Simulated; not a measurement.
# TmSb2Cl2: one candidate of a structure search, part 3 of 4

The task: take a trial cell of TmSb2Cl2 to zero force and stress.

DFT PBE, scalar-relativistic, plane waves, PAW; 4f electrons in the core of a trivalent norm-conserving potential. Earlier steps stand in the parts before.

### 4 Final relaxation

The end of the coarse run is made exact in the group found at a tolerance of 0.06 Å and reduced to its primitive cell.

input.yaml reads:

```yaml
crystal:
  lattice:
    - [4.9483664998, 0.0, 0.0]
    - [0.0, 4.9483664998, 0.0]
    - [0.0, 0.0, 5.855766248]
  atoms:
    - { symbol: Tm, position: [0.0, 0.0, 0.0] }
    - { symbol: Sb, position: [0.0, 0.5, 0.5] }
    - { symbol: Sb, position: [0.5, 0.0, 0.5] }
    - { symbol: Cl, position: [0.5, 0.5, 0.2361941618] }
    - { symbol: Cl, position: [0.5, 0.5, 0.7638058382] }
basis:
  ecutwfc: 690
kpoints:
  mp_grid: { grid: [8, 8, 6] }
hamiltonian:
  xc: pbe
  pseudopotentials:
    kind: paw
    paw: { Tm: "pseudopotentials/pbe/nc/lanthanide_3plus/Tm.nc.paw" }
scf:
  occupations: { method: gaussian, width: 0.1 }
output:
  forces: true
  stress: true
  eigenvalues: true
relax:
  adjacent_minimum: "off"
  f_tol: 0.01
  max_steps: 80
  cell: { stress_tol: 0.05 }
```

Run with:

```console
> dft run input.yaml --threads 1 --pin off --max-ram 2560MiB --backend cpu --events-out ev --progress --plain --runs-dir out
```

Standard output:

```text
Warning: RAYON_NUM_THREADS=1 ignored (pool sized by the plan → 1); use --threads N
Tm: read from a norm-conserving record beside PAW files; such a site has no one-centre terms, and under a hybrid no exact exchange with its core (scaled_semilocal), whatever hamiltonian.pseudopotentials.frozen_core_exchange says
Engine: dft, aarch64-unknown-linux-gnu
Pseudopotentials: kind: paw
Pseudopotential: Tm, nc, valence charge 11, recommended cutoff 680.284656 eV (normal), <dir>
Pseudopotential: Sb, paw, valence charge 15, recommended cutoff 420 eV (normal), Sb.paw
Pseudopotential: Cl, paw, valence charge 7, recommended cutoff 420 eV (normal), Cl.paw
Functional definition: PBE
  parameter kappa = 0.804
  parameter beta = 0.06672455060314922
  exchange = pbe_x(kappa = kappa, mu = beta*pi^2/3)
  correlation = pbe_c(beta = beta)
Crystal: 5 atoms, lattice volume = 143.386 Å³
Basis set: ecut = 690 eV, 5925 PW (Γ), exchange–correlation on 90×90×108 points (8 copies of the dense FFT grid, shifted against one another)
Bands: 33, of which v1, the nominal top of the filled ones, is band 28 counted from 1 (27 counted from 0)
Symmetry: 16 space group operations
Space group: P4/mmm (ITA 123), of the structure as read, at distance tolerance 5.2e-5 Å
k-points: 60 of 384
Non-local potential: Tm, projectors of the file, l = 0: 2, l = 1: 2, l = 2: 2, l = 3: 1
Non-local potential: Sb, projectors of the file, l = 0: 2, l = 1: 2, l = 2: 2, l = 3: 2
Non-local potential: Cl, projectors of the file, l = 0: 2, l = 1: 2, l = 2: 2
PAW form: soft (Blöchl's): semilocal exchange-correlation on the pseudo side does not see the compensation charge
PAW one-centre angular grid: Sb, 590 points (default); XC on 64 Gauss nodes
PAW one-centre angular grid: Cl, 110 points (default); XC on 64 Gauss nodes
Initial density: superposition of atomic densities (chi_scale 0.1, normalization cell, long waves kept (reshape's long-wave potential 0.01 eV rms))
Initial wavefunctions: pseudopotential atomic-orbital guess
Functional: x = pbe(κ = 0.804, μ = 0.2195149727645171), c = pbe(β = 0.06672455060314922)
SCF iter   1: F=—  HF=-16377.974408 eV  |F-HF|=—  |Δ(HF+E_count)|=         —  Δρ=6.12e-2  dr2=1.73e1  ethr=3.10e-3  ⟨swp⟩=6.1  Hψ=7591  notcnv=0
preconditioner: auto → Kerker (q_TF=auto, 2.326 Å⁻¹)  [metal: Δε(μ)=0.005 eV  Ē_g=6.217 eV  σ=0.100 eV  W_gap=0.03  n_scr=28 (ndim 8)  ℏωp=16.1 eV  f_vac=0.000  D(μ)=4.43/eV (n_scr^D=28)]
SCF iter   2: F=—  HF=-16375.560450 eV  |F-HF|=—  |Δ(HF+E_count)|=    2.41e0  Δρ=1.70e-2  dr2=1.43e0  ethr=3.10e-3  ⟨swp⟩=3.0  Hψ=3835  notcnv=0  defer=6
SCF iter   3: F=—  HF=-16375.280025 eV  |F-HF|=—  |Δ(HF+E_count)|=   2.80e-1  Δρ=1.01e-2  dr2=5.64e-1  ethr=2.59e-3  ⟨swp⟩=1.6  Hψ=2460  notcnv=0  defer=20
SCF iter   4: F=—  HF=-16375.102419 eV  |F-HF|=—  |Δ(HF+E_count)|=   1.78e-1  Δρ=2.72e-3  dr2=1.62e-2  ethr=1.03e-3  ⟨swp⟩=3.0  Hψ=3179  notcnv=0  defer=41
SCF iter   5: F=—  HF=-16375.104430 eV  |F-HF|=—  |Δ(HF+E_count)|=   2.01e-3  Δρ=8.19e-4  dr2=1.66e-3  ethr=2.95e-5  ⟨swp⟩=2.4  Hψ=3160  notcnv=0  defer=37
SCF iter   6: F=—  HF=-16375.104779 eV  |F-HF|=—  |Δ(HF+E_count)|=   3.50e-4  Δρ=2.32e-4  dr2=1.15e-4  ethr=3.02e-6  ⟨swp⟩=3.0  Hψ=3554  notcnv=0  defer=37
SCF iter   7: F=—  HF=-16375.104790 eV  |F-HF|=—  |Δ(HF+E_count)|=   1.05e-5  Δρ=8.12e-5  dr2=1.28e-5  ethr=2.09e-7  ⟨swp⟩=2.0  Hψ=3526  notcnv=0  defer=37
SCF iter   8: F=—  HF=-16375.104810 eV  |F-HF|=—  |Δ(HF+E_count)|=   2.02e-5  Δρ=1.74e-5  dr2=1.07e-6  ethr=2.33e-8  ⟨swp⟩=2.0  Hψ=2772  notcnv=0  defer=37
SCF iter   9: F=-16375.104810 eV  HF=-16375.104810 eV  |F-HF|=3.11e-8  |Δ(HF+E_count)|=   5.46e-8  Δρ=5.39e-6  dr2=8.65e-8  ethr=1.82e-10  ⟨swp⟩=10.1  Hψ=10314  notcnv=0
SCF 1 converged in 9 iterations: F = -16375.104810 eV  dr2 = 8.65e-8
relax step   1: F+E_penalty+E_count = -16375.10480998 eV  Δ(F+E_penalty+E_count) = +0.000e0 eV  max|allowed force component| = 6.329e-2 eV/Å  Δτ_max = 0.0000 Å  P = -0.136 GPa  Ω = 143.386 Å³  (9 SCF iters, dr2 threshold 1.00e-7 eV, accepted)
Crystal: 5 atoms, lattice volume = 143.108 Å³
Basis set: ecut = 690 eV, 5909 PW (Γ), exchange–correlation on 90×90×108 points (8 copies of the dense FFT grid, shifted against one another)
Initial density: handed on by an earlier stage of this run
Initial wavefunctions: those handed on with the density
iter 1 solved again at ethr=4.94e-6 eV; its pass at ethr=3.10e-3 eV (dr2=2.71e-3 eV) is discarded
SCF iter   1: F=—  HF=-16375.111579 eV  |F-HF|=—  |Δ(HF+E_count)|=         —  Δρ=8.90e-4  dr2=2.78e-3  ethr=4.94e-6  ⟨swp⟩=2.7  Hψ=11569  notcnv=0
preconditioner: auto → Kerker (q_TF=auto, 2.326 Å⁻¹)  [metal: Δε(μ)=0.016 eV  Ē_g=5.683 eV  σ=0.100 eV  W_gap=0.09  n_scr=28 (ndim 8)  ℏωp=14.9 eV  f_vac=0.000  D(μ)=2.02/eV (n_scr^D=6)]
SCF iter   2: F=—  HF=-16375.111211 eV  |F-HF|=—  |Δ(HF+E_count)|=   3.69e-4  Δρ=5.05e-4  dr2=9.37e-4  ethr=4.94e-6  ⟨swp⟩=1.3  Hψ=1998  notcnv=0
SCF iter   3: F=—  HF=-16375.111031 eV  |F-HF|=—  |Δ(HF+E_count)|=   1.79e-4  Δρ=9.60e-5  dr2=2.79e-5  ethr=1.70e-6  ⟨swp⟩=2.0  Hψ=2656  notcnv=0
SCF iter   4: F=—  HF=-16375.111041 eV  |F-HF|=—  |Δ(HF+E_count)|=   1.04e-5  Δρ=2.89e-5  dr2=2.40e-6  ethr=5.07e-8  ⟨swp⟩=2.1  Hψ=2743  notcnv=0
SCF iter   5: F=-16375.111041 eV  HF=-16375.111041 eV  |F-HF|=6.63e-8  |Δ(HF+E_count)|=   1.91e-7  Δρ=1.08e-5  dr2=3.25e-7  ethr=9.09e-10  ⟨swp⟩=7.0  Hψ=8818  notcnv=0
the search or the solves at the SCF's close seem to have found levels that the self-consistency loop had missed (the run counts 1). By its estimate they hold under 1e-12 electrons; where the run keeps them, the occupations were computed again with them
SCF 2 converged in 5 iterations: F = -16375.111041 eV  dr2 = 3.25e-7
relax step   2: F+E_penalty+E_count = -16375.11104123 eV  Δ(F+E_penalty+E_count) = -6.231e-3 eV  max|allowed force component| = 7.961e-3 eV/Å  Δτ_max = 0.0114 Å  P = +0.013 GPa  Ω = 143.108 Å³  energy of the carried Pulay correction = +1.169e-4 eV  (5 SCF iters, dr2 threshold 5.00e-7 eV, accepted)
Crystal: 5 atoms, lattice volume = 143.210 Å³
iter 1 solved again at ethr=8.32e-7 eV; its pass at ethr=3.10e-3 eV (dr2=4.58e-4 eV) is discarded
SCF iter   1: F=—  HF=-16375.111829 eV  |F-HF|=—  |Δ(HF+E_count)|=         —  Δρ=4.64e-4  dr2=4.53e-4  ethr=8.32e-7  ⟨swp⟩=2.4  Hψ=11888  notcnv=0
preconditioner: auto → Kerker (q_TF=auto, 2.326 Å⁻¹)  [metal: Δε(μ)=0.030 eV  Ē_g=5.687 eV  σ=0.100 eV  W_gap=0.17  n_scr=28 (ndim 8)  ℏωp=14.9 eV  f_vac=0.000  D(μ)=1.95/eV (n_scr^D=6)]
SCF iter   2: F=—  HF=-16375.111768 eV  |F-HF|=—  |Δ(HF+E_count)|=   6.13e-5  Δρ=2.63e-4  dr2=1.53e-4  ethr=8.24e-7  ⟨swp⟩=1.1  Hψ=1987  notcnv=0
SCF iter   3: F=—  HF=-16375.111743 eV  |F-HF|=—  |Δ(HF+E_count)|=   2.51e-5  Δρ=4.73e-5  dr2=6.15e-6  ethr=2.79e-7  ⟨swp⟩=2.0  Hψ=2649  notcnv=0
SCF iter   4: F=—  HF=-16375.111756 eV  |F-HF|=—  |Δ(HF+E_count)|=   1.33e-5  Δρ=1.46e-5  dr2=8.57e-7  ethr=1.12e-8  ⟨swp⟩=2.0  Hψ=2669  notcnv=0
SCF iter   5: F=-16375.111756 eV  HF=-16375.111756 eV  |F-HF|=2.98e-8  |Δ(HF+E_count)|=   5.94e-8  Δρ=5.45e-6  dr2=1.08e-7  ethr=2.26e-10  ⟨swp⟩=6.2  Hψ=8236  notcnv=0
SCF 3 converged in 5 iterations: F = -16375.111756 eV  dr2 = 1.08e-7
relax step   3: F+E_penalty+E_count = -16375.11175616 eV  Δ(F+E_penalty+E_count) = -7.149e-4 eV  max|allowed force component| = 1.733e-2 eV/Å  Δτ_max = 0.0036 Å  P = +0.011 GPa  Ω = 143.210 Å³  energy of the carried Pulay correction = +7.421e-5 eV  (5 SCF iters, dr2 threshold 1.24e-7 eV, accepted)
Crystal: 5 atoms, lattice volume = 143.313 Å³
iter 1 solved again at ethr=1.41e-7 eV; its pass at ethr=3.10e-3 eV (dr2=7.74e-5 eV) is discarded
SCF iter   1: F=—  HF=-16375.111770 eV  |F-HF|=—  |Δ(HF+E_count)|=         —  Δρ=1.25e-4  dr2=6.36e-5  ethr=1.41e-7  ⟨swp⟩=3.0  Hψ=10860  notcnv=0
preconditioner: auto → Kerker (q_TF=auto, 2.326 Å⁻¹)  [metal: Δε(μ)=0.016 eV  Ē_g=5.685 eV  σ=0.100 eV  W_gap=0.09  n_scr=28 (ndim 8)  ℏωp=14.9 eV  f_vac=0.000  D(μ)=1.95/eV (n_scr^D=6)]
SCF iter   2: F=—  HF=-16375.111757 eV  |F-HF|=—  |Δ(HF+E_count)|=   1.25e-5  Δρ=7.32e-5  dr2=2.43e-5  ethr=1.16e-7  ⟨swp⟩=1.6  Hψ=2090  notcnv=0
SCF iter   3: F=—  HF=-16375.111748 eV  |F-HF|=—  |Δ(HF+E_count)|=   9.52e-6  Δρ=1.91e-5  dr2=1.54e-6  ethr=4.42e-8  ⟨swp⟩=2.0  Hψ=2522  notcnv=0
SCF iter   4: F=—  HF=-16375.111762 eV  |F-HF|=—  |Δ(HF+E_count)|=   1.49e-5  Δρ=6.28e-6  dr2=8.57e-8  ethr=2.80e-9  ⟨swp⟩=2.0  Hψ=2546  notcnv=0
SCF iter   5: F=-16375.111763 eV  HF=-16375.111763 eV  |F-HF|=1.93e-9  |Δ(HF+E_count)|=   3.26e-8  Δρ=1.54e-6  dr2=6.53e-9  ethr=4.33e-11  ⟨swp⟩=5.6  Hψ=7670  notcnv=0
SCF 4 converged in 5 iterations: F = -16375.111763 eV  dr2 = 6.53e-9
relax step   4: F+E_penalty+E_count = -16375.11176253 eV  Δ(F+E_penalty+E_count) = -6.370e-6 eV  max|allowed force component| = 2.186e-2 eV/Å  Δτ_max = 0.0023 Å  P = -0.008 GPa  Ω = 143.313 Å³  energy of the carried Pulay correction = +3.062e-5 eV  (5 SCF iters, dr2 threshold 2.38e-8 eV, accepted)
Crystal: 5 atoms, lattice volume = 143.255 Å³
iter 1 solved again at ethr=6.48e-8 eV; its pass at ethr=3.10e-3 eV (dr2=3.56e-5 eV) is discarded
SCF iter   1: F=—  HF=-16375.111817 eV  |F-HF|=—  |Δ(HF+E_count)|=         —  Δρ=8.06e-5  dr2=3.41e-5  ethr=6.48e-8  ⟨swp⟩=2.4  Hψ=8951  notcnv=0
preconditioner: auto → Kerker (q_TF=auto, 2.326 Å⁻¹)  [metal: Δε(μ)=0.027 eV  Ē_g=5.687 eV  σ=0.100 eV  W_gap=0.15  n_scr=28 (ndim 8)  ℏωp=14.9 eV  f_vac=0.000  D(μ)=1.97/eV (n_scr^D=6)]
SCF iter   2: F=—  HF=-16375.111812 eV  |F-HF|=—  |Δ(HF+E_count)|=   5.09e-6  Δρ=4.43e-5  dr2=1.22e-5  ethr=6.20e-8  ⟨swp⟩=1.6  Hψ=2071  notcnv=0
SCF iter   3: F=—  HF=-16375.111827 eV  |F-HF|=—  |Δ(HF+E_count)|=   1.47e-5  Δρ=1.28e-5  dr2=5.38e-7  ethr=2.22e-8  ⟨swp⟩=2.0  Hψ=2566  notcnv=0
SCF iter   4: F=—  HF=-16375.111827 eV  |F-HF|=—  |Δ(HF+E_count)|=   6.53e-8  Δρ=3.94e-6  dr2=5.15e-8  ethr=9.79e-10  ⟨swp⟩=2.1  Hψ=2660  notcnv=0
SCF iter   5: F=-16375.111827 eV  HF=-16375.111827 eV  |F-HF|=8.00e-10  |Δ(HF+E_count)|=  4.66e-10  Δρ=1.64e-6  dr2=8.53e-9  ethr=5.43e-11  ⟨swp⟩=4.6  Hψ=6502  notcnv=0
SCF 5 converged in 5 iterations: F = -16375.111827 eV  dr2 = 8.53e-9
relax step   5: F+E_penalty+E_count = -16375.11182695 eV  Δ(F+E_penalty+E_count) = -6.442e-5 eV  max|allowed force component| = 1.222e-4 eV/Å  Δτ_max = 0.0018 Å  P = -0.001 GPa  Ω = 143.255 Å³  energy of the carried Pulay correction = +5.496e-5 eV  (5 SCF iters, dr2 threshold 2.99e-8 eV, accepted)
Basis set: ecut = 690 eV, 5925 PW (Γ), exchange–correlation on 90×90×100 points (8 copies of the dense FFT grid, shifted against one another)
Initial wavefunctions: pseudopotential atomic-orbital guess (no wavefunctions were taken with the density)
iter 1 solved again at ethr=9.68e-8 eV; its pass at ethr=3.10e-3 eV (dr2=5.33e-5 eV) is discarded
SCF iter   1: F=—  HF=-16375.111999 eV  |F-HF|=—  |Δ(HF+E_count)|=         —  Δρ=3.85e-5  dr2=1.32e-7  ethr=9.68e-8  ⟨swp⟩=3.7  Hψ=14135  notcnv=0
preconditioner: auto → Kerker (q_TF=auto, 2.326 Å⁻¹)  [metal: Δε(μ)=0.027 eV  Ē_g=5.687 eV  σ=0.100 eV  W_gap=0.15  n_scr=28 (ndim 8)  ℏωp=14.9 eV  f_vac=0.000  D(μ)=1.96/eV (n_scr^D=6)]
SCF iter   2: F=—  HF=-16375.111892 eV  |F-HF|=—  |Δ(HF+E_count)|=   1.07e-4  Δρ=2.00e-5  dr2=3.83e-8  ethr=2.40e-10  ⟨swp⟩=2.1  Hψ=3263  notcnv=0
SCF iter   3: F=—  HF=-16375.111892 eV  |F-HF|=—  |Δ(HF+E_count)|=   2.78e-7  Δρ=7.39e-7  dr2=1.21e-9  ethr=6.96e-11  ⟨swp⟩=2.0  Hψ=3625  notcnv=0
SCF iter   4: F=—  HF=-16375.111892 eV  |F-HF|=—  |Δ(HF+E_count)|=  2.80e-10  Δρ=2.96e-7  dr2=3.76e-10  ethr=2.20e-12  ⟨swp⟩=2.5  Hψ=2629  notcnv=0
SCF iter   5: F=-16375.111892 eV  HF=-16375.111892 eV  |F-HF|=0.00e0  |Δ(HF+E_count)|=  2.00e-11  Δρ=1.27e-7  dr2=2.34e-11  ethr=1.00e-12  ⟨swp⟩=4.0  Hψ=7554  notcnv=0
SCF 6 converged in 5 iterations: F = -16375.111892 eV  dr2 = 2.34e-11
relax step   6: F+E_penalty+E_count = -16375.11189215 eV  Δ(F+E_penalty+E_count) = -6.521e-5 eV  max|allowed force component| = 9.767e-5 eV/Å  Δτ_max = 0.0000 Å  P = -0.001 GPa  Ω = 143.255 Å³  stress off target by 1.27e-2 GPa  SCF on the basis re-selected at this cell (its energy is not comparable with the rows above)  (5 SCF iters)
basis re-selected at this cell: Δ(F+E_penalty+E_count) = -6.521e-5 eV, ΔP = +0.000 GPa vs the last step (what re-selecting the basis moved, of the pressure what is left beyond the Pulay correction that the steps carried, after the strain that the cell walked since its last selection, with what the two solves' SCF thresholds leave and, on support functions, any second-order correction that the steps lacked; it is no measure of the basis error at this ecutwfc). The dense FFT grid was sized anew with the basis: this SCF ran on 45×45×50 points, the steps before it on 45×45×54, so part of this shift can come from that change (see relax.cell in the input reference). This SCF's stress stands 1.27e-2 GPa from its target on what of the cell is left free (relax.cell.stress_tol is 5.00e-2 GPa) and its largest allowed force component is 9.77e-5 eV/Å (relax.f_tol is 1.00e-2 eV/Å): within both
SCF converged after 5 iterations
Free energy (F): -16375.111892 eV
Harris-Foulkes:  -16375.111892 eV  (|F-HF|=0.00e0)
Internal energy: -16375.102073 eV  (E = F + TS)
E sigma→0 (E₀):  -16375.106982 eV
Entropy (-TS):   -0.009820 eV (-1.964 meV/atom)
Fermi energy:    8.276593 eV
--- Per-component energies (eV) ---
  E_band       = -578.157348
  E_kinetic    = 1038.659456
  E_local      = -4674.334084  (includes V_loc(G=0)·N_el)
  E_nonlocal   = 762.365004
  E_hartree    = 1957.309310
  E_xc         = -804.554878
  E_vxc        = -642.437634  (∫ρ·V_xc dr)
  E_paw        = -10465.976689  (= ΣΔE_a)
  E_vpaw       = -977.028720  (= ΣTr[D̂ρ^β])
  E_aug_tail   = 0.000014  (compensation charges beyond the density's cutoff)
  E_ewald      = -4188.570206
  E_smearing   = -0.009820  (= −TS)
  E_closure    = 0.000000  (closes the sum)
  Σ components = -16375.111892   (vs F -16375.111892, Δ=0.00e0)
--- Forces (eV/Å), atoms counted from 1 ---
  atom   1  Tm     0.00000000     0.00000000     0.00000000
  atom   2  Sb     0.00000000     0.00000000     0.00000000
  atom   3  Sb     0.00000000     0.00000000     0.00000000
  atom   4  Cl     0.00000000     0.00000000    -0.00009767
  atom   5  Cl     0.00000000     0.00000000     0.00009767
  max |Σ_I F_I| component: 1.73e-18 eV/Å
--- Stress (GPa, compression-positive) ---
        0.004916       0.000000       0.000000
        0.000000       0.004916       0.000000
        0.000000       0.000000      -0.012664
  P = ⅓ Tr σ = -0.0009 GPa (-0.009 kbar)
--- Band table (eV; the first three rows and the last of 60) ---
  k-point 0: bands = ["-46.7541", "-21.3182", "-21.2899", "-21.2577", "-21.2577", "-21.2399", "-21.1749", "-21.0377", "-21.0332", "-21.0332", "-21.0147", "-19.3962", "-19.3962", "-19.3193", "-8.7077", "-7.4108", "-1.7482", "0.4009", "2.0246", "2.0246", "2.3572", "4.0681", "4.0681", "5.9846", "7.0326", "7.4223", "7.4223", "7.9195", "7.9995", "8.8323", "9.2792", "9.6100", "9.6377"]
  k-point 1: bands = ["-46.7541", "-21.3182", "-21.2899", "-21.2577", "-21.2577", "-21.2399", "-21.1749", "-21.0377", "-21.0333", "-21.0333", "-21.0147", "-19.3961", "-19.3961", "-19.3194", "-8.6392", "-7.5235", "-1.6494", "0.4145", "2.0807", "2.0807", "2.5400", "3.9253", "3.9253", "5.5374", "6.4555", "7.3841", "7.4361", "7.4361", "8.7251", "9.5216", "9.5382", "9.6252", "9.6252"]
  k-point 2: bands = ["-46.7541", "-21.3183", "-21.2899", "-21.2577", "-21.2577", "-21.2399", "-21.1749", "-21.0376", "-21.0334", "-21.0334", "-21.0147", "-19.3958", "-19.3958", "-19.3196", "-8.4435", "-7.8037", "-1.4510", "0.4421", "2.2166", "2.2166", "3.0450", "3.6339", "3.6339", "4.8996", "5.4927", "6.8357", "7.4195", "7.4195", "9.3082", "9.6831", "9.8132", "9.8132", "10.4154"]
  k-point 59: bands = ["-46.7541", "-21.3038", "-21.3038", "-21.2669", "-21.2500", "-21.2075", "-21.2075", "-21.0401", "-21.0269", "-21.0245", "-21.0245", "-19.3995", "-19.3995", "-19.3191", "-8.0212", "-8.0160", "-1.4693", "-1.4693", "2.5414", "2.5414", "3.0507", "3.6628", "4.2260", "5.3505", "5.3505", "7.4655", "8.9676", "8.9676", "8.9939", "9.6023", "9.7533", "9.7533", "10.0275"]
--- Relaxed structure (5 steps of the walk, 5 accepted, 1 SCFs on fresh bases) ---
  F+E_penalty+E_count = -16375.11189215 eV   max|allowed force component| = 9.767e-5 eV/Å   (the final SCF, on the basis selected at the relaxed cell)
  cell:  # Å, volume = 143.2553 Å³
    - [4.98280542601847, -3.5847353516301163e-34, 0.0]
    - [-3.5847353516301163e-34, 4.98280542601847, 0.0]
    - [0.0, 0.0, 5.769829606971325]
  atoms:
    - { symbol: Tm, position: [4.6218116807885556e-36, -2.6909890378275488e-36, 5.924838535244779e-20] }
    - { symbol: Sb, position: [-5.412384731449764e-36, 0.49999999999999994, 0.4999999999999999] }
    - { symbol: Sb, position: [0.49999999999999994, -1.3987061665544426e-36, 0.4999999999999999] }
    - { symbol: Cl, position: [0.49999999999999994, 0.49999999999999994, 0.23885018559741444] }
    - { symbol: Cl, position: [0.49999999999999994, 0.49999999999999994, 0.7611498144025856] }
```

Run time: 2.7 min. Hardware: 1 thread of Arm Neoverse V2, shared host; peak memory 0.72 GiB.

Relaxation path:

```csv
step,E - E(step 1) (eV/cell),largest force component (eV/Å),pressure (GPa),volume (Å³)
1,0.0000,0.0633,-0.14,143.39
2,-0.0062,0.0080,0.01,143.11
3,-0.0069,0.0173,0.01,143.21
4,-0.0070,0.0219,-0.01,143.31
5,-0.0070,0.0001,0.00,143.26
6,-0.0071,0.0001,0.00,143.26
```

Step 1 is the start. Step 6 repeats the geometry before it on a plane-wave basis chosen anew for that cell, so its energy need not be comparable with the rows above.

|  | before | after | change |
| --- | --- | --- | --- |
| a (Å) | 4.948 | 4.983 | +0.7 % |
| b (Å) | 4.948 | 4.983 | +0.7 % |
| c (Å) | 5.856 | 5.770 | -1.5 % |
| volume (Å³/atom) | 28.68 | 28.65 | -0.1 % |
| shortest distance (Å) | 2.766 | 2.756 | -0.4 % |
| space group (0.01 Å) | P4/mmm | P4/mmm | same |

Forces and stress were held to the start's 16 operations: a distortion of lower symmetry was not tested.

[end of part 3 of 4]
